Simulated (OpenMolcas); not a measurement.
# B, step by step

Wanted: a series of 9 runs (ROHF/cc-pVDZ, CASSCF(3,4)/cc-pVDZ, CASPT2(3,4)/cc-pVDZ, CASPT2[IPEA 0](3,4)/cc-pVDZ, SC-NEVPT2(3,4)/cc-pVDZ, PC-NEVPT2(3,4)/cc-pVDZ, MC-PDFT[tPBE](3,4)/cc-pVDZ, MC-PDFT[ftPBE](3,4)/cc-pVDZ, and more) of B. 

The results are computed with OpenMolcas 26.06.

88 further runs of the same task are left out: 88 set aside as unsound or not needed.

## (1) The energy at ROHF/cc-pVDZ (run 1)

Input file mol.xyz:

```xyz
1

B      0.000000     0.000000     0.000000
```

Input file step1.input:

```
* B Hartree-Fock

&GATEWAY
  BasLib
  $CurrDir
  Coord
  mol.xyz
  Basis
  cc-pVDZ
  Group
  NoSym

&SEWARD

&SCF
  UHF
  Spin
  2
  PrOrbitals
  1 1

&RASSCF
  FileOrb
  $Project.UnaOrb
  Spin
  2
  Nactel
  1 0 0
  Inactive
  2
  Ras2
  1
  OutOrbitals
  Canonical
  OrbListing
  Nothing
```

The basis set cc-pVDZ is read from a file made from the Basis Set Exchange's data (not shown).

The run is started by

```console
export MOLCAS_MEM=1860
pymolcas step1.input > step1.log
```

The program printed:

```text
--- Start Module: gateway ---

                                              &GATEWAY

                       available to each process: 1.9 GB of memory, 1 thread

 Basis Set     1 Label: B.CC-PVDZ
 Basis set is read from library:.
 basistype.tbl is not found

++    Symmetry information:
      ---------------------

                    Character Table for C1

                             E
                    a        1  x, y, xy, Rz, z, xz, Ry, yz, Rx, I
--

++    Basis set information:
      ----------------------

      Basis set label: B.CC-PVDZ.........

      Electronic valence basis set:
      ------------------
      Associated Effective Charge   5.000000 au
      Associated Actual Charge      5.000000 au
      Nuclear Model: Point charge

      Shell  nPrim  nBasis  Cartesian Spherical Contaminant
         s       9       3        X
         p       4       2        X
         d       1       1                 X
--

++    Molecular structure info:
      -------------------------

                    ************************************************
                    **** Cartesian Coordinates / bohr, angstrom ****
                    ************************************************

     Center  Label                x              y              z                     x              y              z
        1      B1               0.000000       0.000000       0.000000              0.000000       0.000000       0.000000
--

            Nuclear Potential Energy              0.00000000 au

--- Stop Module: gateway /rc=_RC_ALL_IS_WELL_ ---

--- Start Module: seward ---

                                              &SEWARD

                       available to each process: 1.9 GB of memory, 1 thread

               SEWARD will generate:
                  Multipole Moment integrals up to order  2
                  Kinetic Energy integrals
                  Nuclear Attraction integrals (point charge)
                  One-Electron Hamiltonian integrals
                  Velocity integrals
                  Orbital angular momentum around (  0.0000   0.0000   0.0000 )
                  Velocity quadrupole around (  0.0000   0.0000   0.0000 )
                  Two-Electron Repulsion integrals

                   Integrals are discarded if absolute value <: 1.00E-14
                   Integral cutoff threshold is set to       <: 1.00E-16

            Nuclear Potential Energy              0.00000000 au

      Basis set specifications :
      Symmetry species         a
      Basis functions           14

--- Stop Module: seward /rc=_RC_ALL_IS_WELL_ ---
--- Module seward spent 1 second ---

--- Start Module: scf ---

                                                &SCF

                       available to each process: 1.9 GB of memory, 1 thread

++    Input section:
      --------------

      Header of the integral files:

      Cartesian coordinates in angstrom:
      -----------------------------------------------------
      No.  Label        X            Y            Z
      -----------------------------------------------------
       1   B1         0.00000000   0.00000000   0.00000000
      -----------------------------------------------------
      Nuclear repulsion energy =    0.00000000
--

++    Orbital specifications:
      -----------------------

      Symmetry species               1
                                     a
      Frozen orbitals                0
      Occupied orbitals alpha        3
      Occupied orbitals beta         2
      Secondary orbitals alpha      11
      Secondary orbitals beta       12
      Deleted orbitals               0
      Total number of orbitals      14
      Number of basis functions     14
--

      Molecular charge                           0.000

++    Optimization specifications:
      ----------------------------

      SCF Algorithm: Conventional USCF
      D(i)-D(i-1) density differences are used
      Number of density matrices in core                 5
      Maximum number of NDDO SCF iterations            400
      Maximum number of HF SCF iterations              400
      Threshold for SCF energy change             1.00E-09
      Threshold for density matrix                1.00E-04
      Threshold for Fock matrix                   1.50E-04
      Threshold for linear dependence             1.00E-09
      Threshold at which DIIS is turned on        1.50E-01
      Maximum depth in the DIIS procedure                5
      Maximum depth in the BFGS Hessian update          30
      Threshold at which QNR/C2DIIS is turned on  7.50E-02
      Threshold for Norm(delta) (QNR/C2DIIS)      1.00E-03
      All orbitals punched on: UHFORB
--

      Input vectors read from INPORB
      Orbital file label: *Guess orbitals

++ Convergence information
                               UHF SCF        iterations: Energy and convergence statistics

[... 10 lines left out ...]
       Convergence after   7 Iterations
[... 3 lines left out ...]
 *                                             SCF/KS-DFT Program, Final results                                             *
 *                                                       Final Results                                                       *
[... 68 lines left out ...]
      Title: Natural orbitals
[... 18 lines left out ...]
      Dipole Moment (debye):
[... 30 lines left out ...]
      Nuclear repulsion energy =    0.00000000
[... 15 lines left out ...]
++    Orbital specifications:
      -----------------------

      Symmetry species                           1
                                                 a
      Frozen orbitals                            0
      Inactive orbitals                          2
      Active orbitals                            1
      RAS1 orbitals                              0
      RAS2 orbitals                              1
      RAS3 orbitals                              0
      Secondary orbitals                        11
      Deleted orbitals                           0
      Number of basis functions                 14
--

++    CI expansion specifications:
      ----------------------------

      Number of CSFs                             1
      Number of determinants                     1
      Number of root(s) required                 1
      Root chosen for geometry opt.              1
      CI root used                               1

      highest root included in the CI            1
      max. size of the explicit Hamiltonian      1
--

++    Optimization specifications:
      ----------------------------

      RASSCF algorithm: Conventional
      Maximum number of macro iterations       200
      Maximum number of SX iterations          100
      Threshold for RASSCF energy            1.000E-08
      Threshold for max MO rotation          1.000E-01
      Threshold for max BLB element          1.000E-04
      Level shift parameter                  5.000E-01
      Make Quasi-Newton update
--

      The MO-coefficients are taken from the file:
      step1.UnaOrb
      Title:UHF natural orbitals

      Total molecular charge    0.00

      ************************************************************************************************************************
      *                                            Wave function control section                                             *
      ************************************************************************************************************************

                                         RASSCF iterations: Energy and convergence statistics
                                         ----------------------------------------------------

          iter iter root      energy       change     param      element    value   shift minimum  type update hh:mm:ss
 Nr of preliminary CI iterations:   1
        1   1    4    1   -24.52657220    0.00E+00  -3.05E-03    3   8 1  2.76E-03*  0.36   0.00    SX    NO    0:00:00
        2   1    4    1   -24.52658521   -1.30E-05* -1.58E-03    3   8 1  1.44E-03*  0.36   0.00    SX    NO    0:00:00
        3   1    4    1   -24.52658906   -3.84E-06* -8.59E-04    3   8 1  7.78E-04*  0.36   0.00    SX    NO    0:00:00
        4   1    4    1   -24.52659029   -1.23E-06* -4.79E-04    3   8 1  4.34E-04*  0.36   0.00    SX    NO    0:00:00
        5   1    4    1   -24.52659070   -4.09E-07* -6.54E-04    3   8 1  2.46E-04*  0.36   2.37    LS   YES    0:00:00
        6   1    4    1   -24.52659090   -2.05E-07*  1.58E-05    2   5 1 -4.19E-05   0.36   1.00    QN   YES    0:00:00
        7   1    3    1   -24.52659091   -1.07E-09   7.98E-06    2   5 1 -1.41E-05   0.36   1.51    QN   YES    0:00:00
      Convergence after  7 iterations
        8   1    3    1   -24.52659091   -1.39E-10   7.98E-06    1   4 1 -1.43E-07   0.36   1.51    QN   YES    0:00:00

      ************************************************************************************************************************
                                                      Wave function printout:
                       occupation of active orbitals, and spin coupling of open shells (u,d: Spin up or down)
      ************************************************************************************************************************

      Note: transformation to natural orbitals
      has been made, which may change the order of the CSFs.

      printout of CI-coefficients larger than  0.05 for root  1
      energy=     -24.526591
      conf/sym  1     Coeff  Weight
             1  u   1.00000 1.00000

      Natural orbitals and occupation numbers for root  1
      sym 1:   1.000000

      ************************************************************************************************************************
      *                                                    Final results                                                     *
      ************************************************************************************************************************

++    Final optimization conditions:
      ------------------------------

      Average CI energy                             -24.52659091
      RASSCF energy for state  1                    -24.52659091
      Super-CI energy                                -0.00000000
      RASSCF energy change                           -0.00000000
      Max change in MO coefficients              -2.810E-05
      Max non-diagonal density matrix element     7.977E-06
      Maximum BLB matrix element                 -1.426E-07
      (orbital pair   1,   4 in symmetry   1)
      Norm of electronic gradient            1.883E-07
--

      Final state energy(ies):
      ------------------------

::    RASSCF root number  1 Total energy:    -24.52659091
      Von Neumann Entropy (Root   1) =  0.50000

      Mulliken population analysis for root number:  1
      -----------------------------------------------

++    Molecular charges:
      ------------------

      Mulliken charges per centre
      ---------------------------

                B1
      Total    5.0000

      N-E     -0.0000

      Total electronic charge=    5.000000

      Total            charge=   -0.000000
--

      Expectation values of various properties for root number:  1
      -----------------------------------------------------------

++    Molecular properties:
      ---------------------

      Charge (e):
                      =   -0.0000
      Dipole Moment (debye):
      Origin of the operator (angstrom)=    0.0000    0.0000    0.0000
                   X= -1.8602E-16               Y= -2.3774E-16               Z= -2.2232E-16           Total=  3.7490E-16
      Quadrupole Moment (debye*angstrom):
      Origin of the operator (angstrom)=    0.0000    0.0000    0.0000
                  XX= -6.1407E+00              XY=  4.6273E-01              XZ=  6.5210E-01              YY= -6.9602E+00
                  YZ= -1.4484E+00              ZZ= -7.9736E+00
      In traceless form (debye*angstrom)
                  XX=  1.3261E+00              XY=  6.9409E-01              XZ=  9.7815E-01              YY=  9.6954E-02
                  YZ= -2.1726E+00              ZZ= -1.4231E+00
--

      Mulliken spin population analysis for root number:  1
      ---------------------------------------------------

++    Molecular charges:
      ------------------

      Mulliken spin population per centre
      ---------------------------

                B1
      Total    1.0000

      Total electronic spin=    1.000000
--

      Canonical orbitals are written to the RASORB file
      Natural orbitals for root   1 are written to the RASORB.1 file
      Spin density orbitals for root   1 are written to the SPDORB.1 file

--- Stop Module: rasscf /rc=_RC_ALL_IS_WELL_ ---
--- Module rasscf spent 1 second ---

.##################.
.# Happy landing! #.
.##################.

    Timing: Wall=3.52 User=2.68 System=0.72
```

Wall time 3.9 s (1 thread of AMD EPYC 7R43 (Zen 3), shared host); peak memory 0.37 GiB.

## (2) The B atom: a single-point energy at CASSCF(3,4)/cc-pVDZ (run 2)

mol.xyz is that of step 1.

Input file step2.input:

```
&gateway
 baslib=$CurrDir
 coord=mol.xyz
 basis=cc-pVDZ
 group=NoSym

&seward

&rasscf
 fileorb=$CurrDir/step1.RasOrb
 spin=2
 nactel=3 0 0
 inactive=1
 ras2=4
 orblisting=Nothing
 orbappear=Compact
```

The basis set cc-pVDZ is read from a file made from the Basis Set Exchange's data (not shown).

Run the same way, it converges to -24.56036 Eh (log not shown).

Runs 3 to 7 aren't shown in full; the table further down has their settings and results.

## (3) The B atom: a single-point energy at MC-PDFT[ftPBE](3,4)/cc-pVDZ (run 8)

mol.xyz is that of step 2.

Input file step8.inp:

```
&GATEWAY
  BasLib
  $CurrDir
  Coord
  mol.xyz
  Basis
  cc-pVDZ
  Group
  NoSym

&SEWARD

&RASSCF
  FileOrb
  $CurrDir/step2.RasOrb
  Spin
  2
  Nactel
  3 0 0
  Inactive
  1
  Ras2
  4
  OrbListing
  Nothing
  OrbAppear
  Compact

&MCPDFT
  KSDFT
  FT:PBE
```

The basis set cc-pVDZ is read from a file made from the Basis Set Exchange's data (not shown).

Run the same way, it converges to -24.62054 Eh (log not shown).

## (4) The B atom: a single-point energy at MRCI(3,4)/cc-pVDZ (run 9)

mol.xyz is that of step 3.

Input file step9.inp:

```
* B MRCI
>>> EXPORT MOLCAS_PRINT=2

&GATEWAY
 BasLib = $CurrDir
 Coord = mol.xyz
 Basis = cc-pVDZ
 Group = NoSym

&SEWARD

&RASSCF
 FileOrb = $CurrDir/step2.RasOrb
 Spin = 2
 Nactel = 3 0 0
 Inactive = 1
 Ras2 = 4
 OrbListing = Nothing
 OrbAppear = Compact

&MOTRA
 LumOrb
 Frozen = 1

&GUGA
 Electrons = 3
 Spin = 2
 Inactive = 0
 Active = 4
 CIAll = 1

&MRCI
 SDCI
```

The basis set cc-pVDZ is read from a file made from the Basis Set Exchange's data (not shown).

Run the same way, it converges to -24.58985 Eh (log not shown).

## (5) All runs side by side

| run | level | active rule | inactive | energy (Eh) | dipole moment (D) of the reference | wall time |
| --- | --- | --- | --- | --- | --- | --- |
| 1 | ROHF/cc-pVDZ | – | – | -24.526591 | 0.00 | 3.9 s |
| 2 | CASSCF(3,4)/cc-pVDZ | full valence | 1 | -24.560360 | 0.00 | 3.3 s |
| 3 | CASPT2(3,4)/cc-pVDZ | full valence | 1 | -24.580946 | 0.00 | 3.3 s |
| 4 | CASPT2[IPEA 0](3,4)/cc-pVDZ | full valence | 1 | -24.584235 | 0.00 | 3.3 s |
| 5 | SC-NEVPT2(3,4)/cc-pVDZ | full valence | 1 | -24.581476 | 0.00 | 3.6 s |
| 6 | PC-NEVPT2(3,4)/cc-pVDZ | full valence | 1 | -24.581538 | 0.00 | 3.6 s |
| 7 | MC-PDFT[tPBE](3,4)/cc-pVDZ | full valence | 1 | -24.610646 | 0.00 | 3.6 s |
| 8 | MC-PDFT[ftPBE](3,4)/cc-pVDZ | full valence | 1 | -24.620541 | 0.00 | 3.9 s |
| 9 | MRCI(3,4)/cc-pVDZ | full valence | 1 | -24.589851 | 0.00 | 3.9 s |

## (6) Summary of results

| quantity | value |
| --- | --- |
| B atom, run 9: total energy | -24.58985 Eh |
| B atom, run 9: dipole moment (CASSCF density) | 0.00 D |

In words: Below the ROHF energy at the same shape and in the same basis (cc-pVDZ): CASSCF(3,4) -33.8 mEh; CASPT2(3,4) -54.4 mEh; CASPT2[IPEA 0](3,4) -57.6 mEh; SC-NEVPT2(3,4) -54.9 mEh; PC-NEVPT2(3,4) -54.9 mEh; MRCI(3,4) -63.3 mEh. Active-space methods hold only the correlation inside their space unless a perturbation or CI step follows. All runs together took 32 s, the longest 3.9 s.
